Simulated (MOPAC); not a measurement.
# PM6 run of SiNH2Cl2O (SMILES N[Si]([O])(Cl)Cl)

Aim: the vertical ionisation energy of SiNH2Cl2O at PM6, from 2 runs. 

Program for the calculation: MOPAC 23.2.5.

8 further runs of the same task are left out: 2 that didn't finish, 6 set aside as unsound or not needed.

## 1. The system as given

The species is SiNH2Cl2O (7 atoms), meant as a doublet with charge 0. As SMILES, `N[Si]([O])(Cl)Cl`. The shape was relaxed beforehand at PM6. This is one conformer, not always the lowest.

Bond lengths: N1–Si2 1.851 Å, Si2–O3 1.379 Å, Si2–Cl4 1.991 Å, Si2–Cl5 1.991 Å, N1–H6 1.012 Å, N1–H7 1.012 Å. Angles: N1–Si2–O3 101.7°, N1–Si2–Cl4 102.7°, N1–Si2–Cl5 102.8°, O3–Si2–Cl4 115.7°, O3–Si2–Cl5 115.7°, Cl4–Si2–Cl5 115.2°, Si2–N1–H6 123.5°, Si2–N1–H7 123.5°, H6–N1–H7 112.6°.

## 2. The harmonic vibrations at PM6

mol.mop reads:

```
PM6 FORCE DOUBLET UHF THERMO THREADS=1 AUX(PRECISION=6)
frequencies of Cl2H2NOSi
N[Si]([O])(Cl)Cl
N 0.434633 1 -0.084777 1 0.973756 1
Si -0.285992 1 0.034198 1 -0.726985 1
O 0.623004 1 -0.690567 1 -1.467888 1
Cl -2.078394 1 -0.802441 1 -0.503238 1
Cl -0.301328 1 1.996499 1 -1.061824 1
H 1.137163 1 0.551377 1 1.328503 1
H 0.254624 1 -0.856243 1 1.603488 1
```

Run with:

```sh
$ mopac mol.mop
```

mol.out:

```text
MOPAC v23.2.5
PM6 CALCULATION RESULTS
[...]
           Empirical Formula: H2 N O Si Cl2  =     7 atoms
      MOLECULAR POINT GROUP   :   Cs
[...]
 DIPOLE           X         Y         Z       TOTAL
 POINT-CHG.    -6.302    -1.103     0.002     6.398
 HYBRID        -0.665    -0.659    -0.000     0.936
 SUM           -6.968    -1.761     0.001     7.187
          GRADIENT NORM =   0.01768
[...]
         ENERGY IS NOT MEANINGFULL. ZERO POINT ENERGY PRINTED
[...]
 FREQUENCY           -99.20         N 1 -- H 7         +37.5% (-99.9%)      8.6%
[...]
 FREQUENCY           126.03         N 1 -- Si2         +28.3% (179.0%)      9.5%
[...]
 FREQUENCY           784.52         N 1 -- H 7         +34.1% ( 58.0%)      0.5%
[...]
 FREQUENCY          1498.57         N 1 -- H 7         +47.6% ( 58.8%)      2.6%
[...]
 FREQUENCY          2738.23         N 1 -- H 7         +49.6% ( 71.8%)     97.8%
[...]
 FREQUENCY          2749.76         N 1 -- H 6         +49.8% ( 69.8%)     97.3%
[...]
   TEMP. (K)   PARTITION FUNCTION   H.O.F.    ENTHALPY  HEAT CAPACITY ENTROPY
                                   KCAL/MOL   CAL/MOLE    CAL/K/MOL  CAL/K/MOL
 298.00  VIB.     0.4184D+02                  2740.6676    16.8223    16.6166
         ROT.     0.2626D+06                   888.2803     2.9808    27.7780
         INT.     0.1099D+08                  3628.9479    19.8031    44.3946
         TRA.     0.1450D+28                  1480.4672     4.9680    40.5210
         TOT.                     -122.615    5109.4151    24.7711    84.9156
 200.00  VIB.     0.8844D+01                  1273.9498    12.8242    10.7014
         ROT.     0.1444D+06                   596.1613     2.9808    26.5893
[...]
           FORCE CONSTANT IN CARTESIAN COORDINATES (Millidynes/A)
    ATOM   CHEMICAL       X               Y               Z
   NUMBER   SYMBOL  FORCE CONSTANT  FORCE CONSTANT  FORCE CONSTANT
      1       N        6.274752        1.394073        5.898950
      2      Si        4.115468        3.620114        4.503014
      3       O        0.556304        2.030967        0.603060
      4      Cl        0.329987        0.933843        2.028063
      5      Cl        0.331465        0.934257        2.026172
      6       H        1.780920        0.137984        3.138324
      7       H        1.784864        0.138035        3.134330
[...]
 * JOB ENDED NORMALLY *
[...]
```

Run time: 0.38 s. Hardware: 1 thread of AMD EPYC 9R45 (Zen 5), shared host.

## 3. The singlet cation: the energy at PM6

mol.mop reads:

```
PM6 DISP CHARGE=1 1SCF AUX(PRECISION=6) T=10M THREADS=1
Cl2H2NOSi

N      0.434633 +1    -0.084777 +1     0.973756 +1
Si    -0.285992 +1     0.034198 +1    -0.726985 +1
O      0.623004 +1    -0.690567 +1    -1.467888 +1
Cl    -2.078394 +1    -0.802441 +1    -0.503238 +1
Cl    -0.301328 +1     1.996499 +1    -1.061824 +1
H      1.137163 +1     0.551377 +1     1.328503 +1
H      0.254624 +1    -0.856243 +1     1.603488 +1
```

Run with:

```sh
$ mopac mol.mop
```

mol.out:

```text
MOPAC v23.2.5
PM6 CALCULATION RESULTS
[...]
           Empirical Formula: H2 N O Si Cl2  =     7 atoms
      MOLECULAR POINT GROUP   :   Cs
[...]
     SCF FIELD WAS ACHIEVED
[...]
                              SUM =        168.35836 KCAL/MOL = FINAL HEAT OF FORMATION
          TOTAL ENERGY            =      -1070.73495 EV
          ELECTRONIC ENERGY       =      -2995.65748 EV
          CORE-CORE REPULSION     =       1924.92252 EV
          COSMO AREA              =        125.89 SQUARE ANGSTROMS
          COSMO VOLUME            =        117.21 CUBIC ANGSTROMS
          IONIZATION POTENTIAL    =         15.934396 EV
          HOMO LUMO ENERGIES (EV) =        -15.934-11.504
          NO. OF FILLED LEVELS    =         15
          MOLECULAR WEIGHT        =        131.0134         POINT GROUP:  Cs
[...]
                             CARTESIAN COORDINATES
   1    N        0.434633000    -0.084777000     0.973756000
   2   Si       -0.285992000     0.034198000    -0.726985000
   3    O        0.623004000    -0.690567000    -1.467888000
   4   Cl       -2.078394000    -0.802441000    -0.503238000
   5   Cl       -0.301328000     1.996499000    -1.061824000
   6    H        1.137163000     0.551377000     1.328503000
   7    H        0.254624000    -0.856243000     1.603488000
           Empirical Formula: H2 N O Si Cl2  =     7 atoms
      MOLECULAR POINT GROUP   :   Cs
[...]
              NET ATOMIC CHARGES AND DIPOLE CONTRIBUTIONS
  ATOM NO.   TYPE          CHARGE      No. of ELECS.   s-Pop       p-Pop       d-Pop
    1          N           0.108194        4.8918     1.53017     3.36164
    2         Si           0.350392        3.6496     0.84811     1.23600     1.56550
    3          O          -0.219876        6.2199     1.71265     4.50722
    4         Cl           0.108097        6.8919     1.99236     4.89620     0.00335
    5         Cl           0.106477        6.8935     1.99236     4.89782     0.00334
    6          H           0.273359        0.7266     0.72664
    7          H           0.273357        0.7266     0.72664
 DIPOLE           X         Y         Z       TOTAL
 POINT-CHG.     2.428    -0.180     6.914     7.330
 HYBRID        -0.200     0.270     0.717     0.791
 SUM            2.229     0.089     7.630     7.950
[...]
 * JOB ENDED NORMALLY *
[...]
```

Wall time 0.04 s (1 thread of AMD EPYC 9R45 (Zen 5), shared host).

## 4. Results

At PM6:

| quantity | value |
| --- | --- |
| run 2, PM6: heat of formation | -122.6 kcal/mol |
| run 2, PM6: lowest harmonic wavenumber | 99i cm⁻¹ (imaginary) |
| run 2, PM6: highest harmonic wavenumber | 2750 cm⁻¹ |
| singlet cation: total energy | -39.34878 Eh |
| singlet cation: HOMO energy | -15.93 eV |
| singlet cation: LUMO energy | -11.50 eV |
| singlet cation: HOMO–LUMO gap | 4.43 eV |
| singlet cation: heat of formation | 168.4 kcal/mol |
| vertical ionisation energy (to the singlet cation) | 12.618 eV |

**Reading.** The vertical ionisation energy comes to 12.62 eV (1217 kJ/mol). Only the singlet of the ionised species was computed; a triplet could lie lower. 1 mode is imaginary (lowest 99i cm⁻¹): a first-order saddle point.
